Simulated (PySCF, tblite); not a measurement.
**C5H9BBrN3: geometry, infrared bands and NMR shifts**

Aim: predict the infrared bands and NMR shifts of C5H9BBrN3 (`N#CC[C@@H](/C=C/Br)B(N)N`).

Programs: tblite 0.8.0 and PySCF 2.14.0, with density-fitted response routines of our own. Each step states its level of theory. These are calculated values for one molecule in the gas phase, unless marked as measured. Atoms are numbered from 0 throughout.

## 1. The starting structure

19 atoms, charge 0, multiplicity 1; geometry from: force field or distance geometry start.

Bonds of the start (Å): N0–C1 1.16, C1–C2 1.47, C2–C3 1.53, C3–C4 1.52, C4–C5 1.34, C5–Br6 1.92, C3–B7 1.61, B7–N8 1.53, B7–N9 1.53, C2–H10 1.13, C2–H11 1.11, C3–H12 1.09, C4–H13 1.08, C5–H14 1.08, N8–H15 1.05, N8–H16 1.05, N9–H17 1.04, N9–H18 1.05.

## 2. Geometry optimisation with GFN2-xTB

The job: settings as JSON, then the geometry in Å.

```
{"job": {"kind": "relax", "xc": "GFN2-xTB", "basis": "xTB"}, "charge": 0, "multiplicity": 1}
N      0.754900     3.715700    -0.275800
C      0.140100     2.770800    -0.018700
C     -0.608900     1.552900     0.332300
C      0.026700     0.308700    -0.295400
C      1.387400     0.024200     0.318200
C      2.276900    -0.750700    -0.316100
Br     3.992900    -1.079200     0.468700
B     -0.921200    -0.972900    -0.070500
N     -1.230000    -1.511200     1.323400
N     -1.524100    -1.687200    -1.280500
H     -1.652500     1.683200    -0.067400
H     -0.681700     1.466700     1.437000
H      0.132000     0.472200    -1.371800
H      1.654600     0.462400     1.268000
H      2.046000    -1.195200    -1.270100
H     -0.749900    -0.908300     2.037600
H     -2.259500    -1.380400     1.479000
H     -2.070300    -0.982300    -1.820400
H     -0.723100    -1.980300    -1.884900
```

The run is started by

```console
$ OMP_NUM_THREADS=1 python probes_run.py task.json out
```

The driver reads the jobs from task.json and runs them one after another.

What it wrote:

```text
step      E/eV     max force
  0    -797.21493    3.346
  1    -797.53282    4.098
  2    -797.46492    6.589
  3    -797.79846    1.089
  4    -797.85603    0.863
  5    -797.93591    0.984
  6    -798.02263    1.062
  7    -798.06527    0.696
  8    -798.13459    0.458
  9    -798.16473    0.455
 10    -798.17037    0.914
 11    -798.19410    0.397
 12    -798.21160    0.575
 13    -798.24090    0.527
 14    -798.25563    0.317
 15    -798.26937    0.249
 16    -798.28116    0.391
 17    -798.29120    0.297
 18    -798.29863    0.250
 19    -798.30307    0.188
 20    -798.30681    0.157
 21    -798.31094    0.162
 22    -798.31640    0.254
 23    -798.32171    0.224
 24    -798.32656    0.173
 25    -798.33092    0.163
 26    -798.33581    0.196
 27    -798.34113    0.221
 28    -798.34725    0.249
 29    -798.35433    0.250
 30    -798.36570    0.310
 31    -798.38235    0.600
 32    -798.40462    0.651
 33    -798.42754    1.042
 34    -798.50214    0.934
 35    -798.54553    0.931
 36    -798.62728    1.124
 37    -798.61317    2.597
 38    -798.72160    0.705
 39    -798.75943    0.540
 40    -798.81677    1.274
 41    -798.84931    0.541
 42    -798.87966    0.374
 43    -798.90090    0.610
 44    -798.91394    0.347
 45    -798.92663    0.300
 46    -798.93910    0.289
 47    -798.94595    0.211
 48    -798.95427    0.220
 49    -798.95790    0.163
 50    -798.95969    0.085
 51    -798.96085    0.075
 52    -798.96178    0.090
 53    -798.96235    0.052
 54    -798.96289    0.059
 55    -798.96357    0.059
 56    -798.96418    0.049
 57    -798.96456    0.039
 58    -798.96480    0.033
 59    -798.96505    0.038
 60    -798.96532    0.043
 61    -798.96556    0.042
 62    -798.96575    0.047
 63    -798.96595    0.051
 64    -798.96620    0.056
 65    -798.96655    0.060
 66    -798.96696    0.062
 67    -798.96738    0.057
 68    -798.96774    0.053
 69    -798.96804    0.037
 70    -798.96833    0.039
 71    -798.96872    0.051
 72    -798.96917    0.061
 73    -798.96957    0.045
 74    -798.96989    0.041
 75    -798.97020    0.045
 76    -798.97060    0.062
 77    -798.97105    0.061
 78    -798.97151    0.043
 79    -798.97192    0.045
 80    -798.97226    0.062
 81    -798.97259    0.065
 82    -798.97291    0.040
 83    -798.97316    0.030
 84    -798.97334    0.031
 85    -798.97351    0.046
 86    -798.97367    0.041
 87    -798.97380    0.025
 88    -798.97387    0.026
 89    -798.97395    0.025
 90    -798.97407    0.023
 91    -798.97423    0.031
 92    -798.97446    0.031
 93    -798.97469    0.029
 94    -798.97488    0.036
 95    -798.97506    0.036
 96    -798.97531    0.033
 97    -798.97563    0.038
 98    -798.97598    0.036
 99    -798.97630    0.041
100    -798.97658    0.039
101    -798.97677    0.037
102    -798.97691    0.029
103    -798.97702    0.026
104    -798.97714    0.032
105    -798.97728    0.039
106    -798.97741    0.070
107    -798.97751    0.058
108    -798.97759    0.025
109    -798.97767    0.027
110    -798.97776    0.039
111    -798.97784    0.028
112    -798.97787    0.014
113    -798.97790    0.012
114    -798.97792    0.018
115    -798.97796    0.016
116    -798.97799    0.013
117    -798.97801    0.009
```

The steps of the relaxation: (not every step is listed) (the energy doesn't fall at every step)

```csv
step,energy from step 0 (eV),largest force (eV/Å)
0,0.0000,3.3456
1,-0.3179,4.0977
2,-0.2500,6.5893
3,-0.5835,1.0886
4,-0.6411,0.8632
5,-0.7210,0.9841
6,-0.8077,1.0619
7,-0.8503,0.6957
8,-0.9197,0.4578
18,-1.0837,0.2499
28,-1.1323,0.2491
38,-1.5067,0.7048
48,-1.7393,0.2202
58,-1.7499,0.0333
68,-1.7528,0.0529
78,-1.7566,0.0429
88,-1.7589,0.0258
98,-1.7611,0.0359
108,-1.7627,0.0253
112,-1.7629,0.0145
113,-1.7630,0.0124
114,-1.7630,0.0181
115,-1.7630,0.0157
116,-1.7631,0.0130
117,-1.7631,0.0089
```

Distances of close pairs at the start and the end, largest changes first:

```csv
bond,before (Å),after (Å),change (Å)
B7–N9,1.529,1.398,-0.131
B7–N8,1.526,1.399,-0.127
N8–H15,1.051,1.003,-0.048
N8–H16,1.049,1.004,-0.045
N9–H18,1.045,1.003,-0.042
N9–H17,1.042,1.005,-0.038
C1–C2,1.472,1.439,-0.033
C2–H10,1.125,1.093,-0.032
```

The end geometry stands in the next job.

## 3. Harmonic vibrations with GFN2-xTB

The job: settings as JSON, then the geometry in Å.

```
{"job": {"kind": "ir", "xc": "GFN2-xTB", "basis": "xTB"}, "charge": 0, "multiplicity": 1}
N      1.219573     3.506215    -0.300431
C      0.457395     2.691024    -0.051093
C     -0.480517     1.638029     0.237736
C      0.033098     0.293069    -0.320981
C      1.316354    -0.079608     0.344678
C      2.407915    -0.426536    -0.312543
Br     3.995150    -0.976791     0.566779
B     -1.059772    -0.880514    -0.089813
N     -1.482617    -1.197631     1.205604
N     -1.579749    -1.553127    -1.199911
H     -1.441274     1.887418    -0.219690
H     -0.618219     1.577583     1.320349
H      0.221303     0.420214    -1.392007
H      1.317224    -0.080690     1.426832
H      2.492861    -0.447081    -1.386815
H     -1.112759    -0.774279     2.036375
H     -2.143390    -1.927484     1.403555
H     -2.248614    -2.299795    -1.130978
H     -1.303766    -1.360765    -2.145106
```

What it wrote:

```text
mode    cm-1     km/mol
  1      16.9      0.24
  2      33.7      2.38
  3      51.6      3.74
  4      92.0      2.62
  5     119.4      1.54
  6     141.5      1.93
  7     184.0      1.82
  8     244.4      1.72
  9     271.4      1.39
 10     314.7      0.28
 11     383.4      4.59
 12     390.7      3.63
 13     395.9      3.26
 14     462.0      1.79
 15     477.6      0.95
 16     500.8    154.48
 17     505.9    244.96
 18     530.5     28.32
 19     540.6     36.27
 20     684.7      1.87
 21     709.8      1.97
 22     797.5      2.95
 23     825.3      2.84
 24     877.1     19.30
 25     890.1     43.85
 26     983.8      0.79
 27     986.3     21.13
 28    1041.2      0.88
 29    1089.0     12.45
 30    1141.7     15.94
 31    1164.6      7.20
 32    1218.6      7.59
 33    1251.0    106.94
 34    1262.4    175.05
 35    1289.4      8.39
 36    1316.6      1.12
 37    1411.5    188.96
 38    1426.4      8.76
 39    1540.9     82.35
 40    1543.5    232.11
 41    1667.7      7.87
 42    2410.1    192.17
 43    2944.8     22.76
 44    2960.5     30.23
 45    2971.1     17.02
 46    3062.0     24.55
 47    3090.9     21.14
 48    3511.4      2.26
 49    3519.6      1.26
 50    3555.8      0.91
 51    3560.5      3.58
```

Which atoms move in the most intense modes:

```csv
cm⁻¹,km/mol,atoms
501,154.5,"H18 51 %, H15 38 %"
506,245.0,"H17 47 %, H16 28 %"
1251,106.9,"B7 29 %, H10 16 %, C2 10 %"
1262,175.1,"B7 31 %, H14 13 %, H13 12 %"
1412,189.0,B7 58 %
1541,82.3,"H18 35 %, H17 34 %, N9 13 %"
1544,232.1,"H16 32 %, H15 30 %, N8 16 %, B7 10 %"
2410,192.2,"C1 60 %, N0 39 %"
```

## 4. NMR shieldings: PBE0/pcSseg-1

Same as in step 3 but for these lines:

```diff
@@ -1,2 +1,2 @@
-{"job": {"kind": "ir", "xc": "GFN2-xTB", "basis": "xTB"}, "charge": 0, "multiplicity": 1}
+{"job": {"kind": "nmr", "xc": "PBE0", "basis": "pcSseg-1"}, "charge": 0, "multiplicity": 1}
 N      1.219573     3.506215    -0.300431
```

Method: GIAO PBE0/pcSseg-1 NMR shielding, non-relativistic, gas phase.

What it wrote:

```text
coarse grid: 76024 points
cycle   1  E = -2958.0853095714  dE =  1.710e-01  |g| = 9.352e-01  |ddm| = 4.102e+00
cycle   2  E = -2957.9509165240  dE =  1.344e-01  |g| = 1.094e+00  |ddm| = 1.377e+00
cycle   3  E = -2958.1545050142  dE = -2.036e-01  |g| = 4.366e-01  |ddm| = 1.063e+00
cycle   4  E = -2958.1910938913  dE = -3.659e-02  |g| = 1.249e-01  |ddm| = 3.265e-01
cycle   5  E = -2958.1942499743  dE = -3.156e-03  |g| = 3.034e-02  |ddm| = 1.180e-01
cycle   6  E = -2958.1944390301  dE = -1.891e-04  |g| = 1.171e-02  |ddm| = 3.109e-02
cycle   7  E = -2958.1944712810  dE = -3.225e-05  |g| = 2.147e-03  |ddm| = 1.021e-02
cycle   8  E = -2958.1944722837  dE = -1.003e-06  |g| = 5.947e-04  |ddm| = 2.270e-03
final grid: 161648 points
cycle   9  E = -2958.1945015649  dE =  4.859e-08  |g| = 9.032e-04  |ddm| = 2.565e-03
cycle  10  E = -2958.1945010775  dE =  4.874e-07  |g| = 1.723e-03  |ddm| = 2.113e-03
cycle  11  E = -2958.1945017459  dE = -6.684e-07  |g| = 3.015e-04  |ddm| = 1.374e-03
cycle  12  E = -2958.1945017655  dE = -1.969e-08  |g| = 2.933e-05  |ddm| = 2.369e-04
cycle  13  E = -2958.1945017657  dE = -1.928e-10  |g| = 7.645e-06  |ddm| = 3.353e-05
converged SCF energy = -2958.1945017657

GIAO shielding tensors (ppm)
atom      isotropic    diamagn.    paramagn.     s11        s22        s33       span
  0 N      -32.567     340.158    -372.725   -201.551   -193.106    296.956    498.507
  1 C       62.853     259.330    -196.477    -55.255    -48.133    291.946    347.201
  2 C      165.282     249.066     -83.784    151.766    166.101    177.977     26.211
  3 C      147.949     249.796    -101.847    136.850    153.202    153.795     16.945
  4 C       38.367     257.289    -218.922    -73.072     59.190    128.984    202.056
  5 C       59.738     251.268    -191.530    -33.278     89.229    123.265    156.543
  6 Br    2094.307    3121.971   -1027.665   1573.197   1807.728   2901.995   1328.799
  7 B       74.665     193.820    -119.155     49.322     63.096    111.575     62.253
  8 N      205.890     317.725    -111.835    158.209    216.533    242.927     84.717
  9 N      202.223     315.810    -113.587    158.635    199.812    248.221     89.586
 10 H       29.394      28.655       0.740     23.889     28.842     35.452     11.563
 11 H       29.645      30.199      -0.554     24.944     29.955     34.036      9.092
 12 H       29.978      35.875      -5.897     28.786     29.026     32.120      3.334
 13 H       25.688      32.959      -7.270     21.768     23.819     31.478      9.710
 14 H       25.514      31.455      -5.941     20.626     25.790     30.125      9.499
 15 H       29.693      33.080      -3.388     23.346     29.214     36.518     13.172
 16 H       29.489      30.309      -0.820     23.298     26.293     38.877     15.578
 17 H       29.565      29.896      -0.331     23.204     26.324     39.168     15.965
 18 H       29.339      32.225      -2.886     23.038     27.801     37.177     14.139
```

It took 77 s on 1 thread of Arm Neoverse V1, shared host; peak memory 1.1 GiB.

The references, computed at this level on geometries of the same kind, shield at (ppm): ¹H TMS 31.72, ¹³C TMS 186.9, ¹⁵N NH3 267.7, ¹¹B BF3·OEt2 100.1, ⁷⁹Br HBr 2622. Their shielding less the atom's gives the shift. The references are single molecules in the gas phase, so shifts against H2O, NH3, PH3, H3PO4 or CFCl3 are not on the usual liquid scales and can be off by tens of ppm. Atoms listed in one row are averaged.

```csv
atoms,environment,σ (ppm),δ (ppm),δ scaled to CDCl3
C4,alkene CH,38.4,148.6,143.1
C5,alkene CH,59.7,127.2,107.4
C1,nitrile carbon,62.9,124.1,119.2
C3,allylic sp3 CH bonded to B,147.9,39.0,36.1
C2,sp3 CH2 α to a nitrile,165.3,21.6,19.2
H14,hydrogen on an alkene CH,25.51,6.20,5.95
H13,hydrogen on an alkene CH,25.69,6.03,5.79
H10,hydrogen on an sp3 CH2 α to a nitrile,29.39,2.32,2.30
"H15, H16, H17, H18",hydrogen on a nitrogen bonded to B,29.52,2.20,–
H11,hydrogen on an sp3 CH2 α to a nitrile,29.65,2.07,2.06
H12,hydrogen on an allylic sp3 CH bonded to B,29.98,1.74,1.75
N0,nitrile nitrogen,-32.6,300.3,–
"N8, N9","nitrogen bonded to B, 2 H",204.1,63.7,–
Br6,bromine bonded to C,2094,528,–
B7,"boron bonded to C, 2 N",74.7,25.4,–
```

The scaled column applies a straight-line fit of computed shieldings to shifts measured in CDCl3, with any fitted terms for Cl, Br or S neighbours (root-mean-square error 0.16 ppm for H, 1.9 ppm for C).

Charges from the same density, by scheme (e):

```csv
atoms,Mulliken,IAO,Hirshfeld,ESP fit
N0,-0.24,-0.25,-0.24,-0.49
C1,0.06,0.14,0.08,0.43
C2,-0.16,-0.29,-0.04,-0.49
C3,-0.45,-0.23,-0.08,0.28
C4,-0.06,-0.13,-0.05,-0.04
C5,-0.11,-0.22,-0.05,-0.41
Br6,-0.11,0.00,-0.04,-0.03
B7,0.58,0.30,0.17,0.52
"N8, N9",-0.47,-0.59,-0.26,-1.04
```

Mayer bond orders: N0–C1 3.07, C1–C2 1.02, C2–C3 1.00, C3–C4 1.01, C4–C5 1.83, C5–Br6 1.04, C3–B7 0.83, B7–N8 1.23, B7–N9 1.27.

The fields below are evaluated on a grid from the run's orbitals.

Frontier orbitals at PBE0/pcSseg-1, with the share of their density that lies nearest to each atom:

```csv
orbital,energy (eV),lies on
HOMO,-6.96,"Br6 40 %; C4, C5 about 21 % each"
LUMO,-0.21,"C4, C5 about 28 % each; H13, H14 about 7 % each"
```

ELF in a plane through or near 6 of the atoms.

Ten even steps from '0' (0.00) to '9' (1.00):
```
0000000000000000000000000000
0000000000000000000000000000
0000000000000000000000000000
0000001110000000000000000000
0001455444200687100000000000
0005887777525999700000000000
0016993471586999300000000000
0005887772682561000000000000
0001354565348853222100000000
0000000000034359415410000000
0000000134467478127546740000
0000001467644322378568860000
0000001363165200156433310000
0000121254465300023200000000
0002455323443200000000000000
0002577752100000000000000000
0001467764200000000000000000
0000135553100000000000000000
0000000000000000000000000000
0000000000000000000000000000
```
The map spans 11.6 Å across and 11.2 Å up, centred on the molecule. Atoms in the plane (x, y in Å): N0 (-3.0, 2.1), C1 (-1.9, 1.9), C3 (-0.2, 0.2), C5 (-1.7, -1.8), B7 (1.4, -0.1), H10 (0.1, 2.3).

On the surface of density 0.002 e/bohr³ the electrostatic potential runs from -1.95 V near N0 to 2.00 V near H15.

## 5. Outcome

```
                                                               quantity                                   value
                              strongest single infrared mode (GFN2-xTB)                    506 cm⁻¹, 245 km/mol
                                           zero-point energy (GFN2-xTB)                           89.2 kcal/mol
                                 ¹³C shifts against TMS (PBE0/pcSseg-1)     148.6, 127.2, 124.1, 39.0, 21.6 ppm
 ¹H shifts against TMS (PBE0/pcSseg-1, means over atoms taken as alike)  6.20, 6.03, 2.32, 2.20, 2.07, 1.74 ppm
¹⁵N shifts against NH3 (PBE0/pcSseg-1, means over atoms taken as alike)                         300.3, 63.7 ppm
                                ⁷⁹Br shifts against HBr (PBE0/pcSseg-1)                                 528 ppm
                            ¹¹B shifts against BF3·OEt2 (PBE0/pcSseg-1)                                25.4 ppm
                                  surface potential, least and greatest                      -1.95 V and 2.00 V
```

The optimisation took 117 steps and gained 1.763 eV; among the close pairs (by a distance rule), B7–N9 changed most, from 1.529 to 1.398 Å. All 51 modes are real, so the xTB geometry is a minimum. The strongest single mode, at 506 cm⁻¹, moves mainly H17 and H16. GFN2-xTB is a fitted tight-binding method: band positions and strengths are rough. Its intensities can rank the bands wrongly. C5 stands next to heavy halogen, whose spin-orbit shielding this run leaves out, so the computed shift lies too far downfield, most of all for carbon beside Br or I. At PBE0/pcSseg-1: The widest tensor belongs to Br6: span 1329 ppm, with a paramagnetic part of -1028 ppm. Spin-orbit coupling is left out, which matters for shieldings and couplings at and beside the heavy atoms.
